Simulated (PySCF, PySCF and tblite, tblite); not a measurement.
# 2-amino-4-fluorophenol (C6H6FNO): a path driven as rotation about a bond, and NMR exchange

How fast is rotation about a bond in 2-amino-4-fluorophenol (C6H6FNO) (`Nc1cc(F)ccc1O`), and when do the exchanging lines merge?

Computed with tblite 0.8.0 (tight binding) and PySCF 2.14.0 (DFT, with response routines of our own); each step states its level. Atoms count from 0 throughout.

## 1. The molecule as given

15 atoms, charge 0, multiplicity 1; geometry from: force field or distance geometry start.

Bonds of the start (Å): C1–C2 1.40, C1–C7 1.41, C2–C3 1.38, C2–H11 1.08, C3–C5 1.40, C3–F4 1.34, C5–C6 1.39, C5–H12 1.09, C6–C7 1.38, C6–H13 1.09, C7–O8 1.37, N0–C1 1.39, N0–H10 1.03, N0–H9 1.02, O8–H14 0.98.

## 2. GFN2-xTB relaxation, start minimum

What the job is given:

```
{"job": {"xc": "GFN2-xTB", "basis": "xTB", "kind": "relax"}, "charge": 0, "multiplicity": 1}
N     -2.561600     1.113200    -0.124900
C     -1.536800     0.494300     0.584800
C     -0.280900     1.099500     0.751500
C      0.731400     0.441200     1.411100
F      1.910800     1.043000     1.600100
C      0.549900    -0.857800     1.907900
C     -0.657900    -1.504100     1.697500
C     -1.665600    -0.835500     1.025100
O     -2.812500    -1.531200     0.728500
H     -2.433600     2.118800    -0.210000
H     -3.481900     0.928900     0.296600
H     -0.106300     2.099500     0.373500
H      1.364000    -1.352500     2.437900
H     -0.800900    -2.530100     2.033600
H     -3.182500    -1.065600    -0.055400
```

Started as:

```sh
$ OMP_NUM_THREADS=1 python ens_run.py task.json out
```

The driver reads the study from task.json and runs its stages one after another.

Output:

```text
step      E/eV     max force
  0    -751.37899    1.389
  1    -751.43029    0.568
  2    -751.44084    0.328
  3    -751.45102    0.234
  4    -751.45556    0.205
  5    -751.45847    0.136
  6    -751.46116    0.144
  7    -751.46323    0.111
  8    -751.46448    0.084
  9    -751.46536    0.075
 10    -751.46633    0.094
 11    -751.46751    0.096
 12    -751.46852    0.095
 13    -751.46909    0.062
 14    -751.46941    0.045
 15    -751.46972    0.052
 16    -751.47006    0.059
 17    -751.47037    0.062
 18    -751.47062    0.056
 19    -751.47090    0.052
 20    -751.47124    0.052
 21    -751.47165    0.052
 22    -751.47209    0.060
 23    -751.47254    0.059
 24    -751.47297    0.048
 25    -751.47327    0.041
 26    -751.47344    0.028
 27    -751.47354    0.027
 28    -751.47364    0.029
 29    -751.47373    0.026
 30    -751.47380    0.021
 31    -751.47384    0.016
 32    -751.47387    0.013
 33    -751.47389    0.013
 34    -751.47391    0.012
 35    -751.47392    0.011
 36    -751.47394    0.011
 37    -751.47396    0.012
 38    -751.47398    0.010
 39    -751.47399    0.006
 40    -751.47400    0.008
 41    -751.47400    0.006
 42    -751.47401    0.006
 43    -751.47401    0.005
 44    -751.47402    0.006
 45    -751.47402    0.005
 46    -751.47402    0.005
 47    -751.47402    0.004
 48    -751.47402    0.005
 49    -751.47403    0.005
 50    -751.47403    0.005
 51    -751.47403    0.004
 52    -751.47403    0.004
 53    -751.47404    0.004
 54    -751.47404    0.003
 55    -751.47404    0.002
```

The energy fell by 0.095 eV, and the atoms moved 0.07 Å (root mean square).

## 3. Relaxed scan, rotation

What the job is given:

```
{"job": {"xc": "GFN2-xTB", "basis": "xTB", "coordinate": [["t", [2, 1, 0, 9], 0.25], ["t", [2, 1, 0, 10], 0.25], ["t", [7, 1, 0, 9], 0.25], ["t", [7, 1, 0, 10], 0.25]], "kind": "drive"}, "charge": 0, "multiplicity": 1}
N     -2.548726     1.100511    -0.126171
C     -1.505722     0.474308     0.565070
C     -0.290483     1.109441     0.781822
C      0.723977     0.434076     1.434369
F      1.898301     1.074659     1.637269
C      0.568477    -0.857366     1.894840
C     -0.636298    -1.499012     1.661115
C     -1.661588    -0.856726     0.988095
O     -2.825519    -1.534783     0.754040
H     -2.367115     2.075192    -0.318041
H     -3.460952     0.975355     0.293593
H     -0.133499     2.124343     0.450022
H      1.374369    -1.350455     2.412258
H     -0.795226    -2.513448     1.988267
H     -3.304539    -1.094390     0.041220
```

Output:

```text
point  coordinate     E/eV
  0     34.000     -751.45936
  1     48.900     -751.42400
  2     63.900     -751.38494
  3     79.100     -751.35679
  4     94.300     -751.35123
  5    109.500     -751.37063
  6    124.600     -751.40724
  7    139.600     -751.44611
  8    154.400     -751.47047
  9    169.100     -751.46762
 10    183.800     -751.43022
 11    198.600     -751.36514
```

The highest point is number 4, 2.5 kcal/mol above the first.

## 4. Nudged elastic band, leg 1

Changed since step 3:

```diff
@@ -1,2 +1,2 @@
-{"job": {"xc": "GFN2-xTB", "basis": "xTB", "coordinate": [["t", [2, 1, 0, 9], 0.25], ["t", [2, 1, 0, 10], 0.25], ["t", [7, 1, 0, 9], 0.25], ["t", [7, 1, 0, 10], 0.25]], "kind": "drive"}, "charge": 0, "multiplicity": 1}
+{"job": {"xc": "GFN2-xTB", "basis": "xTB", "kind": "neb"}, "charge": 0, "multiplicity": 1}
 N     -2.548726     1.100511    -0.126171
```

Output:

```text
image   E - E0 / eV
  0       0.0000
  1       0.0416
  2       0.0984
  3       0.1248
  4       0.0939
  5       0.0321
  6       0.0000
```

The highest point is number 3, 2.9 kcal/mol above the first.

## 5. Saddle search, leg 1

What the job is given:

```
{"job": {"xc": "GFN2-xTB", "basis": "xTB", "kind": "saddle"}, "charge": 0, "multiplicity": 1}
N     -1.699936     1.036496    -0.970738
C     -0.542404     0.457346    -0.349149
C      0.619808     1.154018    -0.062832
C      1.663495     0.487544     0.551188
F      2.805472     1.164745     0.810517
C      1.575015    -0.846769     0.902680
C      0.416780    -1.541936     0.611278
C     -0.641172    -0.902115    -0.023471
O     -1.769796    -1.577108    -0.329590
H     -1.477529     1.374537    -1.902579
H     -2.027773     1.834700    -0.434830
H      0.722092     2.199516    -0.314763
H      2.406997    -1.324849     1.393682
H      0.315286    -2.584055     0.867700
H     -2.366333    -0.932071    -0.749093
```

Output:

```text
step      E/eV     max force
  0    -751.34920   0.0507
  1    -751.35042   0.0357
  2    -751.35047   0.0073
  3    -751.35046   0.0014
lowest wavenumbers (cm-1): -241.7 145.0 208.3 282.5 319.5 366.1
```

Point group Cs; 1 imaginary mode, 242i cm⁻¹, carried by H9, H10. Steps downhill from it reached both ends.

## 6. Saddle search, other pyramid

What the job is given:

```
{"job": {"xc": "GFN2-xTB", "basis": "xTB", "kind": "saddle"}, "charge": 0, "multiplicity": 1}
N     -1.690909     1.030598    -0.991641
C     -0.541176     0.456233    -0.352944
C      0.621440     1.153441    -0.065453
C      1.663026     0.488460     0.554009
F      2.796605     1.172739     0.833302
C      1.578885    -0.848609     0.894042
C      0.418598    -1.542657     0.606565
C     -0.644802    -0.899627    -0.015601
O     -1.781962    -1.569367    -0.300135
H     -2.509032     0.949353    -0.395101
H     -1.902009     0.540025    -1.855691
H      0.722026     2.198888    -0.317001
H      2.412951    -1.332048     1.376200
H      0.319402    -2.585855     0.857902
H     -2.376333    -0.927288    -0.727320
```

Output:

```text
step      E/eV     max force
  0    -751.04258   0.7654
  1    -751.12950   0.1472
  2    -751.14732   0.0703
  3    -751.14885   0.0292
  4    -751.14891   0.0275
  5    -751.14890   0.0188
  6    -751.14891   0.0000
lowest wavenumbers (cm-1): -265.9 141.9 204.9 284.2 318.4 367.0
```

Point group Cs; 1 imaginary mode, 266i cm⁻¹, carried by H10, H9. Steps downhill from it reached both ends.

## 7. Shieldings, start: PBE/pcSseg-1 in chloroform

What the job is given:

```
{"job": {"kind": "nmr", "xc": "PBE", "basis": "pcSseg-1", "solvent": "chloroform", "pop": false}, "charge": 0, "multiplicity": 1}
N     -2.548726     1.100511    -0.126171
C     -1.505722     0.474308     0.565070
C     -0.290483     1.109441     0.781822
C      0.723977     0.434076     1.434369
F      1.898301     1.074659     1.637269
C      0.568477    -0.857366     1.894840
C     -0.636298    -1.499012     1.661115
C     -1.661588    -0.856726     0.988095
O     -2.825519    -1.534783     0.754040
H     -2.367115     2.075192    -0.318041
H     -3.460952     0.975355     0.293593
H     -0.133499     2.124343     0.450022
H      1.374369    -1.350455     2.412258
H     -0.795226    -2.513448     1.988267
H     -3.304539    -1.094390     0.041220
```

Output:

```text
coarse grid: 13472 points
cycle   1  E = -461.2774523600  dE =  1.459e+00  |g| = 8.490e-01  |ddm| = 4.000e+00
cycle   2  E = -461.0329521527  dE =  2.445e-01  |g| = 1.420e+00  |ddm| = 2.281e+00
cycle   3  E = -461.4010901995  dE = -3.681e-01  |g| = 2.627e-01  |ddm| = 1.662e+00
cycle   4  E = -461.4162533678  dE = -1.516e-02  |g| = 5.585e-02  |ddm| = 2.981e-01
cycle   5  E = -461.4166849088  dE = -4.315e-04  |g| = 3.347e-02  |ddm| = 7.505e-02
cycle   6  E = -461.4169629474  dE = -2.780e-04  |g| = 7.273e-03  |ddm| = 3.900e-02
cycle   7  E = -461.4169734316  dE = -1.048e-05  |g| = 3.888e-03  |ddm| = 1.046e-02
cycle   8  E = -461.4169771590  dE = -3.727e-06  |g| = 4.492e-04  |ddm| = 3.791e-03
final grid: 133288 points
cycle   9  E = -461.5074919852  dE = -2.879e-05  |g| = 1.879e-02  |ddm| = 6.306e-02
cycle  10  E = -461.5072948077  dE =  1.972e-04  |g| = 3.738e-02  |ddm| = 5.002e-02
cycle  11  E = -461.5075621344  dE = -2.673e-04  |g| = 3.800e-03  |ddm| = 3.596e-02
cycle  12  E = -461.5075650887  dE = -2.954e-06  |g| = 7.036e-04  |ddm| = 4.057e-03
cycle  13  E = -461.5075651651  dE = -7.641e-08  |g| = 3.795e-04  |ddm| = 1.102e-03
cycle  14  E = -461.5075652027  dE = -3.764e-08  |g| = 6.378e-05  |ddm| = 4.296e-04
cycle  15  E = -461.5075652035  dE = -8.035e-10  |g| = 2.786e-05  |ddm| = 7.882e-05
converged SCF energy = -461.5075652035

GIAO shielding tensors (ppm)
atom      isotropic    diamagn.    paramagn.     s11        s22        s33       span
  0 N      194.197     316.168    -121.972    162.321    188.578    231.691     69.370
  1 C       44.743     256.847    -212.104    -18.512     12.297    140.443    158.955
  2 C       76.966     255.581    -178.615     12.320     70.928    147.648    135.329
  3 C       17.259     251.739    -234.481    -54.399     32.851     73.324    127.723
  4 F      283.711     478.350    -194.639    210.880    297.484    342.768    131.889
  5 C       74.563     256.539    -181.976     -1.055     63.962    160.783    161.838
  6 C       65.486     255.065    -189.578    -14.250     49.927    160.782    175.032
  7 C       35.585     254.147    -218.562    -29.741     22.563    113.933    143.675
  8 O      224.897     386.536    -161.639    172.602    210.704    291.386    118.784
  9 H       27.951      31.461      -3.511     20.942     26.759     36.151     15.209
 10 H       28.574      29.481      -0.907     21.699     27.726     36.298     14.599
 11 H       24.929      32.565      -7.636     21.179     25.026     28.582      7.403
 12 H       24.979      30.493      -5.514     21.698     26.125     27.115      5.417
 13 H       24.645      29.861      -5.216     21.267     25.115     27.553      6.287
 14 H       27.435      33.354      -5.919     18.416     28.303     35.585     17.168
```

It took 17 s on 1 thread of Arm Neoverse V2, shared host; peak memory 0.74 GiB.

In short: HOMO -4.93 eV, LUMO -0.98 eV; dipole 3.87 D.

## 8. Shieldings, saddle of leg 1: PBE/pcSseg-1 in chloroform

What the job is given:

```
{"job": {"kind": "nmr", "xc": "PBE", "basis": "pcSseg-1", "solvent": "chloroform", "pop": false}, "charge": 0, "multiplicity": 1}
N     -1.690909     1.030598    -0.991641
C     -0.541176     0.456233    -0.352944
C      0.621440     1.153441    -0.065453
C      1.663026     0.488460     0.554009
F      2.796605     1.172739     0.833302
C      1.578885    -0.848609     0.894042
C      0.418598    -1.542657     0.606565
C     -0.644802    -0.899627    -0.015601
O     -1.781962    -1.569367    -0.300135
H     -1.445444     1.397922    -1.906303
H     -2.052306     1.807170    -0.445623
H      0.722026     2.198888    -0.317001
H      2.412951    -1.332048     1.376200
H      0.319402    -2.585855     0.857902
H     -2.376333    -0.927288    -0.727320
```

Output:

```text
coarse grid: 13472 points
cycle   1  E = -461.2814784035  dE =  1.438e+00  |g| = 8.412e-01  |ddm| = 3.977e+00
cycle   2  E = -461.0145453955  dE =  2.669e-01  |g| = 1.453e+00  |ddm| = 2.395e+00
cycle   3  E = -461.3971775353  dE = -3.826e-01  |g| = 2.905e-01  |ddm| = 1.776e+00
cycle   4  E = -461.4162330016  dE = -1.906e-02  |g| = 6.024e-02  |ddm| = 3.320e-01
cycle   5  E = -461.4167206194  dE = -4.876e-04  |g| = 3.613e-02  |ddm| = 7.902e-02
cycle   6  E = -461.4170362149  dE = -3.156e-04  |g| = 7.889e-03  |ddm| = 4.208e-02
cycle   7  E = -461.4170483970  dE = -1.218e-05  |g| = 4.457e-03  |ddm| = 1.104e-02
cycle   8  E = -461.4170532728  dE = -4.876e-06  |g| = 4.143e-04  |ddm| = 4.206e-03
final grid: 133288 points
cycle   9  E = -461.5071172978  dE = -3.094e-05  |g| = 1.827e-02  |ddm| = 5.848e-02
cycle  10  E = -461.5069188799  dE =  1.984e-04  |g| = 3.715e-02  |ddm| = 5.057e-02
cycle  11  E = -461.5071837471  dE = -2.649e-04  |g| = 3.703e-03  |ddm| = 3.655e-02
cycle  12  E = -461.5071865664  dE = -2.819e-06  |g| = 7.652e-04  |ddm| = 4.046e-03
cycle  13  E = -461.5071866558  dE = -8.941e-08  |g| = 3.754e-04  |ddm| = 1.119e-03
cycle  14  E = -461.5071866901  dE = -3.432e-08  |g| = 6.070e-05  |ddm| = 4.236e-04
cycle  15  E = -461.5071866908  dE = -7.302e-10  |g| = 2.816e-05  |ddm| = 7.565e-05
converged SCF energy = -461.5071866908

GIAO shielding tensors (ppm)
atom      isotropic    diamagn.    paramagn.     s11        s22        s33       span
  0 N      220.889     315.509     -94.620    177.431    242.151    243.084     65.653
  1 C       49.343     258.436    -209.093    -22.060     38.874    131.215    153.275
  2 C       63.046     253.807    -190.761     -8.149     52.280    145.006    153.155
  3 C       19.307     254.775    -235.467    -50.648     33.896     74.674    125.322
  4 F      283.231     478.895    -195.664    215.158    299.945    334.590    119.432
  5 C       65.539     255.921    -190.382    -13.698     49.732    160.582    174.280
  6 C       66.986     253.918    -186.932    -10.790     47.972    163.777    174.567
  7 C       25.486     251.153    -225.667    -49.777      7.293    118.940    168.717
  8 O      210.443     388.961    -178.517    143.967    204.147    283.215    139.248
  9 H       29.052      30.851      -1.799     22.611     25.414     39.129     16.518
 10 H       29.051      30.850      -1.799     22.611     25.413     39.129     16.518
 11 H       24.453      31.691      -7.238     21.068     24.047     28.244      7.175
 12 H       24.543      29.543      -5.000     21.320     25.393     26.916      5.596
 13 H       24.552      29.968      -5.416     20.946     25.310     27.400      6.455
 14 H       23.793      33.038      -9.246     13.151     25.038     33.188     20.037
```

Run time: 17 s. Hardware: 1 thread of Arm Neoverse V2, shared host; peak memory 0.74 GiB.

Key values: HOMO -5.26 eV, LUMO -1.35 eV; dipole 2.97 D.

## 9. Single-point energy: PBE/pcSseg-1 in chloroform

What the job is given:

```
{"job": {"kind": "sp", "xc": "PBE", "basis": "pcSseg-1", "solvent": "chloroform", "pop": false}, "charge": 0, "multiplicity": 1}
N     -1.641702     1.107832    -0.992944
C     -0.564243     0.421315    -0.352671
C      0.592987     1.129346    -0.070411
C      1.647342     0.485903     0.548177
F      2.771656     1.185464     0.819133
C      1.585067    -0.850288     0.897091
C      0.432402    -1.558346     0.616736
C     -0.642013    -0.934975    -0.004558
O     -1.760265    -1.669750    -0.263119
H     -2.478307     1.122593    -0.418903
H     -1.863441     0.707550    -1.898624
H      0.658153     2.171332    -0.335602
H      2.425669    -1.322512     1.378834
H      0.344208    -2.601673     0.872734
H     -2.420804    -1.109504    -0.694739
```

Output:

```text
coarse grid: 13472 points
cycle   1  E = -461.2695148708  dE =  1.440e+00  |g| = 8.541e-01  |ddm| = 3.976e+00
cycle   2  E = -461.0113482282  dE =  2.582e-01  |g| = 1.450e+00  |ddm| = 2.335e+00
cycle   3  E = -461.3930349858  dE = -3.817e-01  |g| = 2.697e-01  |ddm| = 1.633e+00
cycle   4  E = -461.4089376142  dE = -1.590e-02  |g| = 6.345e-02  |ddm| = 3.217e-01
cycle   5  E = -461.4095355100  dE = -5.979e-04  |g| = 3.521e-02  |ddm| = 8.614e-02
cycle   6  E = -461.4098339171  dE = -2.984e-04  |g| = 7.402e-03  |ddm| = 4.187e-02
cycle   7  E = -461.4098442517  dE = -1.033e-05  |g| = 4.253e-03  |ddm| = 1.083e-02
cycle   8  E = -461.4098487558  dE = -4.504e-06  |g| = 4.243e-04  |ddm| = 4.011e-03
final grid: 133288 points
cycle   9  E = -461.5003238852  dE = -2.534e-05  |g| = 1.921e-02  |ddm| = 6.333e-02
cycle  10  E = -461.5001038834  dE =  2.200e-04  |g| = 3.899e-02  |ddm| = 5.407e-02
cycle  11  E = -461.5003972801  dE = -2.934e-04  |g| = 3.966e-03  |ddm| = 3.839e-02
cycle  12  E = -461.5004005604  dE = -3.280e-06  |g| = 8.137e-04  |ddm| = 4.314e-03
cycle  13  E = -461.5004006694  dE = -1.090e-07  |g| = 3.832e-04  |ddm| = 1.172e-03
cycle  14  E = -461.5004007060  dE = -3.664e-08  |g| = 7.243e-05  |ddm| = 4.452e-04
cycle  15  E = -461.5004007072  dE = -1.126e-09  |g| = 2.591e-05  |ddm| = 8.370e-05
cycle  16  E = -461.5004007073  dE = -1.523e-10  |g| = 6.785e-06  |ddm| = 2.709e-05
converged SCF energy = -461.5004007073
```

It took 10 s on 1 thread of Arm Neoverse V2, shared host; peak memory 0.68 GiB.

This run: HOMO -5.37 eV, LUMO -1.28 eV; dipole 3.36 D.

## 10. Kinetics and line shapes

What the job is given:

```
{"job": {"smiles": "Nc1cc(F)ccc1O", "charge": 0, "mult": 1, "motion": "rotation", "what": "aryl amine", "atoms": [1, 0], "drives": [{"terms": [["t", [2, 1, 0, 9], 0.25], ["t", [2, 1, 0, 10], 0.25], ["t", [7, 1, 0, 9], 0.25], ["t", [7, 1, 0, 10], 0.25]], "by": 180, "n": 12}], "flip": [1, 0], "study": "path", "level": {"kind": "nmr", "xc": "PBE", "basis": "pcSseg-1", "solvent": "chloroform"}, "fields": [60, 360, 500], "first": 5, "seed": 558, "kind": "path"}, "charge": 0, "multiplicity": 1}
N     -2.548726     1.100511    -0.126171
C     -1.505722     0.474308     0.565070
C     -0.290483     1.109441     0.781822
C      0.723977     0.434076     1.434369
F      1.898301     1.074659     1.637269
C      0.568477    -0.857366     1.894840
C     -0.636298    -1.499012     1.661115
C     -1.661588    -0.856726     0.988095
O     -2.825519    -1.534783     0.754040
H     -2.367115     2.075192    -0.318041
H     -3.460952     0.975355     0.293593
H     -0.133499     2.124343     0.450022
H      1.374369    -1.350455     2.412258
H     -0.795226    -2.513448     1.988267
H     -3.304539    -1.094390     0.041220
```

Output:

```text
stationary points (kcal/mol above the start)
  n  kind          group   xTB      DFT    lowest mode
  0  minimum      C1       0.00     0.00     139.8
  1  saddle       Cs       2.85     0.23    -241.7
  2  saddle       Cs       7.50     4.48    -265.9
  3  minimum      C1       0.00     0.00     139.9

GFN2-xTB energies: T/K, barrier G, reaction G (kcal/mol), k forward, k back (1/s)
 150.00     2.61    -0.00   4.95e+08   4.93e+08
 200.00     2.66    -0.00   5.16e+09   5.15e+09
 250.00     2.74    -0.00   2.11e+10   2.11e+10
 298.15     2.83    -0.00   5.24e+10   5.22e+10
 350.00     2.95    -0.00   1.05e+11   1.05e+11
 400.00     3.09    -0.00   1.73e+11   1.72e+11
 500.00     3.40    -0.00   3.47e+11   3.46e+11

PBE/pcSseg-1 + D3(BJ), IEF-PCM chloroform energies: T/K, barrier G, reaction G (kcal/mol), k forward, k back (1/s)
 150.00    -0.01    -0.00   3.21e+12    3.2e+12
 200.00     0.04    -0.00   3.74e+12   3.72e+12
 250.00     0.12    -0.00    4.1e+12   4.09e+12
 298.15     0.21    -0.00   4.34e+12   4.33e+12
 350.00     0.34    -0.00   4.53e+12   4.51e+12
 400.00     0.47    -0.00   4.66e+12   4.65e+12
 500.00     0.78    -0.00   4.88e+12   4.87e+12
```

Barriers by level (kcal/mol; entropies in cal/(mol K)). Zero-point and thermal terms come from xTB in every row. ΔG‡ leaves symmetry out; the rate counts one path and all 2 saddles; effective ΔG‡, where given, is the barrier that would give that rate by Eyring's equation alone:

| level | ΔE‡ | with zero-point | ΔH‡ | ΔS‡ | ΔG‡ (298 K) | ΔE of reaction | k at 298 K (1/s) | effective ΔG‡ |
| --- | --- | --- | --- | --- | --- | --- | --- | --- |
| GFN2-xTB | 2.85 | 2.57 | 2.18 | -2.2 | 2.83 | 0.00 | 5.2e+10 | 2.83 |
| PBE/pcSseg-1 + D3(BJ), IEF-PCM chloroform | 0.23 | -0.05 | -0.44 | -2.2 | 0.21 | 0.00 | – | – |

Where the barrier is not positive, the rates in the log have no meaning.

## 11. Outcome

```
                                                 quantity                                                     value
                                       barrier (GFN2-xTB)                                          ΔE‡ 2.9 kcal/mol
xTB's saddle at PBE/pcSseg-1 + D3(BJ), IEF-PCM chloroform  0.2 kcal/mol from the start, -0.1 with zero-point energy
```

In words: On the xTB geometries PBE/pcSseg-1 + D3(BJ), IEF-PCM chloroform finds no proper saddle: the small barrier vanishes once zero-point energy is added. No rate or coalescence follows from it.
